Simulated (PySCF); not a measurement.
# TMS (C₄H₁₂Si): NMR shifts in gas and solvents

Aim: compute the NMR shifts of TMS (C₄H₁₂Si) (`C[Si](C)(C)C`), and see what a dielectric continuum does where one was used.

The runs use PySCF 2.14.0, with density-fitted response routines of our own; the level of theory stands in each step. All values are computed, except where a source is named. Atoms count from 0, in the outputs and in this text.

## 1. The molecule as given

17 atoms, charge 0, multiplicity 1; geometry from: GFN2-xTB.

Bonds of the start (Å): C0–Si1 1.91, Si1–C2 1.91, Si1–C3 1.91, Si1–C4 1.91, C0–H5 1.09, C0–H6 1.09, C0–H7 1.09, C2–H8 1.09, C2–H9 1.09, C2–H10 1.09, C3–H11 1.09, C3–H12 1.09, C3–H13 1.09, C4–H14 1.09, C4–H15 1.09, C4–H16 1.09.

## 2. Nuclear shieldings: HSE06/pcSseg-1 in water

The job: settings as JSON, then the geometry in Å.

```
{"job": {"kind": "nmr", "xc": "HSE06", "basis": "pcSseg-1", "solvent": "water", "pop": false}, "charge": 0, "multiplicity": 1}
C     -0.406572    -1.213421    -1.419378
Si    -0.001168    -0.000673    -0.001754
C      0.008130     1.785545    -0.675355
C     -1.319794    -0.154927     1.370252
C      1.716091    -0.415535     0.721562
H     -1.379676    -1.003559    -1.853159
H     -0.418731    -2.241638    -1.070248
H      0.327027    -1.147965    -2.217335
H      0.242457     2.501867     0.106393
H     -0.958122     2.057909    -1.089187
H      0.746490     1.907664    -1.462097
H     -2.312057     0.075313     0.994143
H     -1.350945    -1.160472     1.779082
H     -1.116988     0.525824     2.191677
H      1.746276    -1.426357     1.117085
H      2.493128    -0.336762    -0.032799
H      1.977455     0.259220     1.531210
```

With the program's defaults for keys left out, this is: GIAO HSE06/pcSseg-1 NMR shielding, non-relativistic, IEF-PCM water.

Command:

```
$ OMP_NUM_THREADS=1 python probes_run.py task.json out
```

One launch serves the whole session: the jobs run in the order shown.

The log of the run:

```text
coarse grid: 13408 points
cycle   1  E = -448.7268601368  dE = -9.775e-03  |g| = 6.151e-01  |ddm| = 3.434e+00
cycle   2  E = -448.6972023070  dE =  2.966e-02  |g| = 6.948e-01  |ddm| = 1.039e+00
cycle   3  E = -448.8252128931  dE = -1.280e-01  |g| = 1.062e-02  |ddm| = 5.825e-01
cycle   4  E = -448.8252384249  dE = -2.553e-05  |g| = 5.535e-03  |ddm| = 1.900e-02
cycle   5  E = -448.8252458987  dE = -7.474e-06  |g| = 4.146e-04  |ddm| = 7.298e-03
final grid: 121224 points
cycle   6  E = -448.8590714228  dE = -3.263e-05  |g| = 7.392e-03  |ddm| = 2.248e-02
cycle   7  E = -448.8590663852  dE =  5.038e-06  |g| = 8.469e-03  |ddm| = 1.186e-02
cycle   8  E = -448.8590845609  dE = -1.818e-05  |g| = 2.058e-04  |ddm| = 6.381e-03
cycle   9  E = -448.8590845646  dE = -3.708e-09  |g| = 2.789e-05  |ddm| = 1.172e-04
cycle  10  E = -448.8590845647  dE = -1.389e-10  |g| = 6.679e-06  |ddm| = 2.262e-05
converged SCF energy = -448.8590845647

GIAO shielding tensors (ppm)
atom      isotropic    diamagn.    paramagn.     s11        s22        s33       span
  0 C      187.220     254.904     -67.683    184.009    184.089    193.563      9.554
  1 Si     346.154     880.652    -534.499    345.833    346.132    346.496      0.663
  2 C      187.186     254.915     -67.729    183.948    184.054    193.557      9.609
  3 C      187.188     254.902     -67.713    183.971    184.020    193.574      9.602
  4 C      187.190     254.910     -67.720    183.940    184.056    193.574      9.634
  5 H       31.689      31.673       0.016     27.389     29.086     38.592     11.203
  6 H       31.687      31.670       0.017     27.384     29.079     38.597     11.213
  7 H       31.689      31.677       0.012     27.392     29.088     38.587     11.196
  8 H       31.694      31.694      -0.000     27.397     29.094     38.591     11.194
  9 H       31.691      31.685       0.007     27.398     29.084     38.592     11.194
 10 H       31.695      31.690       0.004     27.399     29.091     38.594     11.195
 11 H       31.693      31.683       0.011     27.395     29.083     38.602     11.207
 12 H       31.690      31.681       0.010     27.393     29.081     38.596     11.203
 13 H       31.691      31.692      -0.000     27.399     29.096     38.580     11.180
 14 H       31.692      31.688       0.004     27.399     29.083     38.595     11.196
 15 H       31.693      31.688       0.006     27.395     29.087     38.598     11.203
 16 H       31.695      31.697      -0.002     27.400     29.096     38.588     11.188
```

Wall time 15 s (1 thread, shared host).

The references, computed at this level on geometries of the same kind, shield at (ppm): 1H TMS 31.69, 13C TMS 187.2, 29Si TMS 346.2. Their shielding less the atom's gives the shift. The references are single molecules in the same continuum. This molecule is itself the reference for 13C, 1H, 29Si, where its shift is zero by definition. Atoms listed in one row are averaged.

| atoms | environment | σ (ppm) | δ (ppm) |
| --- | --- | --- | --- |
| C0, C2, C3, C4 | methyl carbon bonded to Si | 187.2 | 0.0 |
| H5, H6, H7, H8, H9 and 7 more | hydrogen on a methyl carbon bonded to Si | 31.69 | 0.00 |
| Si1 | silicon bonded to 4 C | 346.2 | 0.0 |

## 3. Shielding tensors: revPBE/pcSseg-1 in water

Same as in step 2 but for these lines:

```diff
@@ -1,2 +1,2 @@
-{"job": {"kind": "nmr", "xc": "HSE06", "basis": "pcSseg-1", "solvent": "water", "pop": false}, "charge": 0, "multiplicity": 1}
+{"job": {"kind": "nmr", "xc": "revPBE", "basis": "pcSseg-1", "solvent": "water", "pop": false}, "charge": 0, "multiplicity": 1}
 C     -0.406572    -1.213421    -1.419378
```

Level: GIAO revPBE/pcSseg-1 NMR shielding, non-relativistic, IEF-PCM water.

The log of the run:

```text
coarse grid: 13408 points
cycle   1  E = -448.8372926953  dE = -3.888e-02  |g| = 8.035e-01  |ddm| = 3.511e+00
cycle   2  E = -448.6463053505  dE =  1.910e-01  |g| = 1.141e+00  |ddm| = 1.711e+00
cycle   3  E = -449.0070531680  dE = -3.607e-01  |g| = 2.318e-02  |ddm| = 1.092e+00
cycle   4  E = -449.0071595397  dE = -1.064e-04  |g| = 1.410e-02  |ddm| = 4.471e-02
cycle   5  E = -449.0072186645  dE = -5.912e-05  |g| = 8.077e-04  |ddm| = 1.887e-02
cycle   6  E = -449.0072187062  dE = -4.172e-08  |g| = 2.830e-04  |ddm| = 7.602e-04
final grid: 121224 points
cycle   7  E = -449.0420156533  dE = -3.457e-05  |g| = 1.366e-02  |ddm| = 3.185e-02
cycle   8  E = -449.0419616320  dE =  5.402e-05  |g| = 1.978e-02  |ddm| = 2.752e-02
cycle   9  E = -449.0420631052  dE = -1.015e-04  |g| = 6.485e-04  |ddm| = 1.632e-02
cycle  10  E = -449.0420631386  dE = -3.343e-08  |g| = 1.077e-04  |ddm| = 4.731e-04
cycle  11  E = -449.0420631415  dE = -2.834e-09  |g| = 3.811e-05  |ddm| = 1.833e-04
cycle  12  E = -449.0420631418  dE = -3.826e-10  |g| = 1.304e-05  |ddm| = 4.545e-05
converged SCF energy = -449.0420631418

GIAO shielding tensors (ppm)
atom      isotropic    diamagn.    paramagn.     s11        s22        s33       span
  0 C      183.644     253.595     -69.951    180.240    180.324    190.369     10.129
  1 Si     336.186     881.431    -545.245    335.867    336.167    336.524      0.658
  2 C      183.612     253.607     -69.994    180.180    180.289    190.367     10.187
  3 C      183.617     253.592     -69.975    180.210    180.255    190.385     10.175
  4 C      183.616     253.600     -69.983    180.173    180.293    190.384     10.211
  5 H       31.741      31.699       0.041     27.678     29.264     38.280     10.602
  6 H       31.739      31.697       0.042     27.674     29.257     38.285     10.611
  7 H       31.741      31.703       0.038     27.681     29.266     38.276     10.595
  8 H       31.746      31.720       0.026     27.686     29.271     38.280     10.594
  9 H       31.743      31.711       0.033     27.687     29.262     38.280     10.593
 10 H       31.746      31.716       0.030     27.688     29.269     38.282     10.594
 11 H       31.745      31.709       0.037     27.684     29.261     38.290     10.606
 12 H       31.743      31.707       0.035     27.683     29.260     38.285     10.602
 13 H       31.743      31.717       0.026     27.688     29.273     38.268     10.580
 14 H       31.744      31.714       0.030     27.689     29.261     38.283     10.594
 15 H       31.745      31.714       0.032     27.685     29.265     38.286     10.602
 16 H       31.747      31.723       0.024     27.689     29.274     38.277     10.588
```

Run time: 10 s. Hardware: 1 thread, shared host.

This run: δ C0 0.0, Si1 0.0, H5 0.00 ppm (means over like atoms).

## 4. NMR shieldings: OLYP/pcSseg-1 in water

Same as in step 3 but for these lines:

```diff
@@ -1,2 +1,2 @@
-{"job": {"kind": "nmr", "xc": "revPBE", "basis": "pcSseg-1", "solvent": "water", "pop": false}, "charge": 0, "multiplicity": 1}
+{"job": {"kind": "nmr", "xc": "OLYP", "basis": "pcSseg-1", "solvent": "water", "pop": false}, "charge": 0, "multiplicity": 1}
 C     -0.406572    -1.213421    -1.419378
```

With the program's defaults for keys left out, this is: GIAO OLYP/pcSseg-1 NMR shielding, non-relativistic, IEF-PCM water.

The log of the run:

```text
coarse grid: 13408 points
cycle   1  E = -448.8738059725  dE = -5.282e-02  |g| = 7.891e-01  |ddm| = 3.508e+00
cycle   2  E = -448.6832887912  dE =  1.905e-01  |g| = 1.126e+00  |ddm| = 1.834e+00
cycle   3  E = -449.0425367366  dE = -3.592e-01  |g| = 2.378e-02  |ddm| = 1.176e+00
cycle   4  E = -449.0426373173  dE = -1.006e-04  |g| = 1.565e-02  |ddm| = 5.016e-02
cycle   5  E = -449.0427119194  dE = -7.460e-05  |g| = 1.700e-03  |ddm| = 2.194e-02
cycle   6  E = -449.0427122458  dE = -3.264e-07  |g| = 3.630e-04  |ddm| = 1.844e-03
final grid: 121224 points
cycle   7  E = -449.0647694391  dE = -6.952e-05  |g| = 1.277e-02  |ddm| = 3.495e-02
cycle   8  E = -449.0647347054  dE =  3.473e-05  |g| = 1.635e-02  |ddm| = 2.658e-02
cycle   9  E = -449.0648049890  dE = -7.028e-05  |g| = 1.643e-03  |ddm| = 1.582e-02
cycle  10  E = -449.0648053905  dE = -4.015e-07  |g| = 1.641e-04  |ddm| = 1.093e-03
cycle  11  E = -449.0648053972  dE = -6.748e-09  |g| = 4.867e-05  |ddm| = 2.617e-04
cycle  12  E = -449.0648053979  dE = -6.611e-10  |g| = 1.544e-05  |ddm| = 6.128e-05
converged SCF energy = -449.0648053979

GIAO shielding tensors (ppm)
atom      isotropic    diamagn.    paramagn.     s11        s22        s33       span
  0 C      184.218     252.848     -68.630    180.721    180.806    191.127     10.406
  1 Si     344.312     881.182    -536.870    343.999    344.293    344.645      0.646
  2 C      184.188     252.860     -68.673    180.664    180.769    191.130     10.465
  3 C      184.192     252.845     -68.653    180.697    180.733    191.146     10.450
  4 C      184.191     252.852     -68.661    180.656    180.772    191.144     10.487
  5 H       31.719      31.640       0.079     27.700     29.247     38.210     10.510
  6 H       31.717      31.638       0.079     27.696     29.240     38.215     10.519
  7 H       31.719      31.644       0.075     27.702     29.250     38.206     10.504
  8 H       31.724      31.661       0.063     27.707     29.255     38.210     10.503
  9 H       31.721      31.652       0.070     27.709     29.245     38.210     10.502
 10 H       31.724      31.657       0.067     27.709     29.252     38.212     10.503
 11 H       31.724      31.650       0.074     27.706     29.245     38.220     10.515
 12 H       31.721      31.649       0.072     27.705     29.243     38.215     10.511
 13 H       31.721      31.658       0.063     27.709     29.256     38.198     10.490
 14 H       31.723      31.655       0.067     27.710     29.244     38.213     10.503
 15 H       31.723      31.655       0.069     27.706     29.248     38.216     10.510
 16 H       31.725      31.663       0.061     27.710     29.257     38.207     10.497
```

It took 9.9 s on 1 thread, shared host.

In short: δ C0 0.0, Si1 0.0, H5 0.00 ppm (means over like atoms).

## 5. Shielding tensors: HCTH407/pcSseg-1 in water

Same as in step 4 but for these lines:

```diff
@@ -1,2 +1,2 @@
-{"job": {"kind": "nmr", "xc": "OLYP", "basis": "pcSseg-1", "solvent": "water", "pop": false}, "charge": 0, "multiplicity": 1}
+{"job": {"kind": "nmr", "xc": "HCTH407", "basis": "pcSseg-1", "solvent": "water", "pop": false}, "charge": 0, "multiplicity": 1}
 C     -0.406572    -1.213421    -1.419378
```

Level: GIAO HCTH407/pcSseg-1 NMR shielding, non-relativistic, IEF-PCM water.

The log of the run:

```text
coarse grid: 13408 points
cycle   1  E = -449.0119303892  dE = -6.176e-02  |g| = 7.953e-01  |ddm| = 3.515e+00
cycle   2  E = -448.8377305757  dE =  1.742e-01  |g| = 1.107e+00  |ddm| = 1.703e+00
cycle   3  E = -449.1839387769  dE = -3.462e-01  |g| = 2.407e-02  |ddm| = 1.072e+00
cycle   4  E = -449.1840570277  dE = -1.183e-04  |g| = 1.426e-02  |ddm| = 5.145e-02
cycle   5  E = -449.1841195969  dE = -6.257e-05  |g| = 2.081e-03  |ddm| = 2.054e-02
cycle   6  E = -449.1841200765  dE = -4.796e-07  |g| = 3.033e-04  |ddm| = 2.351e-03
final grid: 121224 points
cycle   7  E = -449.2074693847  dE = -8.889e-05  |g| = 8.304e-03  |ddm| = 3.825e-02
cycle   8  E = -449.2074550138  dE =  1.437e-05  |g| = 1.075e-02  |ddm| = 1.766e-02
cycle   9  E = -449.2074855669  dE = -3.055e-05  |g| = 1.009e-03  |ddm| = 9.872e-03
cycle  10  E = -449.2074857036  dE = -1.367e-07  |g| = 1.148e-04  |ddm| = 6.649e-04
cycle  11  E = -449.2074857061  dE = -2.469e-09  |g| = 4.873e-05  |ddm| = 1.690e-04
cycle  12  E = -449.2074857068  dE = -6.796e-10  |g| = 1.036e-05  |ddm| = 5.988e-05
converged SCF energy = -449.2074857068

GIAO shielding tensors (ppm)
atom      isotropic    diamagn.    paramagn.     s11        s22        s33       span
  0 C      184.559     253.154     -68.595    180.879    180.965    191.833     10.954
  1 Si     343.171     881.571    -538.401    342.861    343.148    343.503      0.642
  2 C      184.525     253.166     -68.641    180.817    180.925    191.834     11.017
  3 C      184.530     253.150     -68.620    180.850    180.889    191.851     11.001
  4 C      184.528     253.157     -68.629    180.809    180.928    191.847     11.039
  5 H       31.646      31.596       0.050     27.605     29.156     38.177     10.572
  6 H       31.644      31.593       0.051     27.601     29.150     38.182     10.581
  7 H       31.647      31.600       0.047     27.608     29.159     38.173     10.566
  8 H       31.651      31.617       0.034     27.613     29.164     38.176     10.564
  9 H       31.649      31.607       0.041     27.614     29.155     38.177     10.563
 10 H       31.652      31.613       0.039     27.615     29.161     38.179     10.564
 11 H       31.651      31.605       0.046     27.611     29.154     38.187     10.576
 12 H       31.648      31.604       0.044     27.610     29.152     38.182     10.572
 13 H       31.648      31.614       0.035     27.614     29.166     38.165     10.551
 14 H       31.650      31.611       0.039     27.616     29.154     38.180     10.564
 15 H       31.651      31.610       0.041     27.612     29.157     38.183     10.572
 16 H       31.652      31.620       0.032     27.616     29.166     38.174     10.558
```

Run time: 10 s. Hardware: 1 thread, shared host.

This run: δ C0 0.0, Si1 0.0, H5 0.00 ppm (means over like atoms).

## 6. Nuclear shieldings: wB97X/pcSseg-1 in water

Same as in step 5 but for these lines:

```diff
@@ -1,2 +1,2 @@
-{"job": {"kind": "nmr", "xc": "HCTH407", "basis": "pcSseg-1", "solvent": "water", "pop": false}, "charge": 0, "multiplicity": 1}
+{"job": {"kind": "nmr", "xc": "wB97X", "basis": "pcSseg-1", "solvent": "water", "pop": false}, "charge": 0, "multiplicity": 1}
 C     -0.406572    -1.213421    -1.419378
```

Level: GIAO wB97X/pcSseg-1 NMR shielding, non-relativistic, IEF-PCM water.

The log of the run:

```text
coarse grid: 13408 points
cycle   1  E = -449.0455735801  dE =  1.786e-01  |g| = 3.252e-01  |ddm| = 3.332e+00
cycle   2  E = -449.0669778679  dE = -2.140e-02  |g| = 1.840e-01  |ddm| = 3.970e-01
cycle   3  E = -449.0750805481  dE = -8.103e-03  |g| = 2.328e-02  |ddm| = 1.396e-01
cycle   4  E = -449.0752805938  dE = -2.000e-04  |g| = 1.596e-03  |ddm| = 4.828e-02
cycle   5  E = -449.0752819143  dE = -1.320e-06  |g| = 4.187e-04  |ddm| = 6.232e-03
final grid: 121224 points
cycle   6  E = -449.1118386495  dE = -1.122e-04  |g| = 3.177e-03  |ddm| = 2.637e-02
cycle   7  E = -449.1118410387  dE = -2.389e-06  |g| = 1.097e-03  |ddm| = 4.044e-03
cycle   8  E = -449.1118412663  dE = -2.276e-07  |g| = 3.858e-04  |ddm| = 1.155e-03
cycle   9  E = -449.1118413119  dE = -4.558e-08  |g| = 9.073e-05  |ddm| = 5.734e-04
cycle  10  E = -449.1118413146  dE = -2.718e-09  |g| = 1.861e-05  |ddm| = 1.476e-04
cycle  11  E = -449.1118413148  dE = -2.047e-10  |g| = 5.724e-06  |ddm| = 6.782e-05
converged SCF energy = -449.1118413148

GIAO shielding tensors (ppm)
atom      isotropic    diamagn.    paramagn.     s11        s22        s33       span
  0 C      190.555     255.170     -64.615    187.737    187.809    196.118      8.380
  1 Si     356.896     880.091    -523.195    356.596    356.866    357.226      0.631
  2 C      190.518     255.183     -64.665    187.670    187.775    196.109      8.439
  3 C      190.519     255.167     -64.648    187.688    187.743    196.126      8.438
  4 C      190.520     255.178     -64.658    187.662    187.772    196.125      8.463
  5 H       31.782      31.803      -0.021     27.413     29.137     38.795     11.382
  6 H       31.779      31.799      -0.020     27.408     29.129     38.800     11.393
  7 H       31.781      31.806      -0.025     27.415     29.139     38.791     11.376
  8 H       31.786      31.824      -0.038     27.421     29.145     38.793     11.373
  9 H       31.784      31.814      -0.030     27.421     29.135     38.795     11.374
 10 H       31.787      31.820      -0.033     27.422     29.141     38.797     11.375
 11 H       31.786      31.812      -0.026     27.418     29.134     38.805     11.387
 12 H       31.782      31.809      -0.027     27.416     29.132     38.799     11.382
 13 H       31.784      31.822      -0.038     27.423     29.147     38.783     11.359
 14 H       31.785      31.818      -0.033     27.423     29.134     38.798     11.374
 15 H       31.786      31.817      -0.031     27.419     29.138     38.802     11.383
 16 H       31.787      31.828      -0.041     27.424     29.147     38.790     11.366
```

It took 15 s on 1 thread, shared host.

Key values: δ C0 0.0, Si1 0.0, H5 0.00 ppm (means over like atoms).

## 7. NMR shieldings: X3LYP/pcSseg-1 in water

Same as in step 6 but for these lines:

```diff
@@ -1,2 +1,2 @@
-{"job": {"kind": "nmr", "xc": "wB97X", "basis": "pcSseg-1", "solvent": "water", "pop": false}, "charge": 0, "multiplicity": 1}
+{"job": {"kind": "nmr", "xc": "X3LYP", "basis": "pcSseg-1", "solvent": "water", "pop": false}, "charge": 0, "multiplicity": 1}
 C     -0.406572    -1.213421    -1.419378
```

Method: GIAO X3LYP/pcSseg-1 NMR shielding, non-relativistic, IEF-PCM water.

The log of the run:

```text
coarse grid: 13408 points
cycle   1  E = -448.9071757493  dE =  1.069e-02  |g| = 6.470e-01  |ddm| = 3.440e+00
cycle   2  E = -448.8750457625  dE =  3.213e-02  |g| = 7.282e-01  |ddm| = 1.066e+00
cycle   3  E = -449.0141877933  dE = -1.391e-01  |g| = 1.031e-02  |ddm| = 5.938e-01
cycle   4  E = -449.0142146880  dE = -2.689e-05  |g| = 5.994e-03  |ddm| = 2.282e-02
cycle   5  E = -449.0142245875  dE = -9.900e-06  |g| = 3.010e-04  |ddm| = 7.979e-03
final grid: 121224 points
cycle   6  E = -449.0504238698  dE = -2.582e-05  |g| = 6.730e-03  |ddm| = 1.732e-02
cycle   7  E = -449.0504203263  dE =  3.543e-06  |g| = 7.687e-03  |ddm| = 1.167e-02
cycle   8  E = -449.0504354194  dE = -1.509e-05  |g| = 2.576e-04  |ddm| = 6.048e-03
cycle   9  E = -449.0504354280  dE = -8.614e-09  |g| = 6.415e-05  |ddm| = 2.817e-04
cycle  10  E = -449.0504354289  dE = -9.070e-10  |g| = 1.406e-05  |ddm| = 9.649e-05
converged SCF energy = -449.0504354289

GIAO shielding tensors (ppm)
atom      isotropic    diamagn.    paramagn.     s11        s22        s33       span
  0 C      183.127     253.361     -70.234    179.684    179.771    189.927     10.243
  1 Si     335.017     880.442    -545.425    334.700    334.994    335.357      0.657
  2 C      183.093     253.375     -70.282    179.622    179.733    189.925     10.303
  3 C      183.095     253.360     -70.265    179.649    179.697    189.941     10.292
  4 C      183.096     253.368     -70.273    179.613    179.734    189.940     10.327
  5 H       31.787      31.700       0.087     27.679     29.287     38.395     10.716
  6 H       31.785      31.697       0.088     27.675     29.280     38.400     10.726
  7 H       31.787      31.705       0.083     27.682     29.289     38.391     10.709
  8 H       31.792      31.722       0.070     27.687     29.295     38.394     10.707
  9 H       31.789      31.712       0.077     27.688     29.285     38.395     10.708
 10 H       31.793      31.718       0.075     27.689     29.292     38.397     10.708
 11 H       31.792      31.710       0.081     27.685     29.284     38.405     10.720
 12 H       31.788      31.708       0.080     27.683     29.282     38.400     10.716
 13 H       31.789      31.719       0.070     27.689     29.296     38.383     10.694
 14 H       31.791      31.716       0.075     27.690     29.284     38.398     10.709
 15 H       31.792      31.715       0.076     27.686     29.288     38.401     10.716
 16 H       31.793      31.725       0.068     27.690     29.297     38.391     10.701
```

Run time: 11 s. Hardware: 1 thread, shared host.

In short: δ C0 0.0, Si1 0.0, H5 0.00 ppm (means over like atoms).

[end of part 1 of 2]
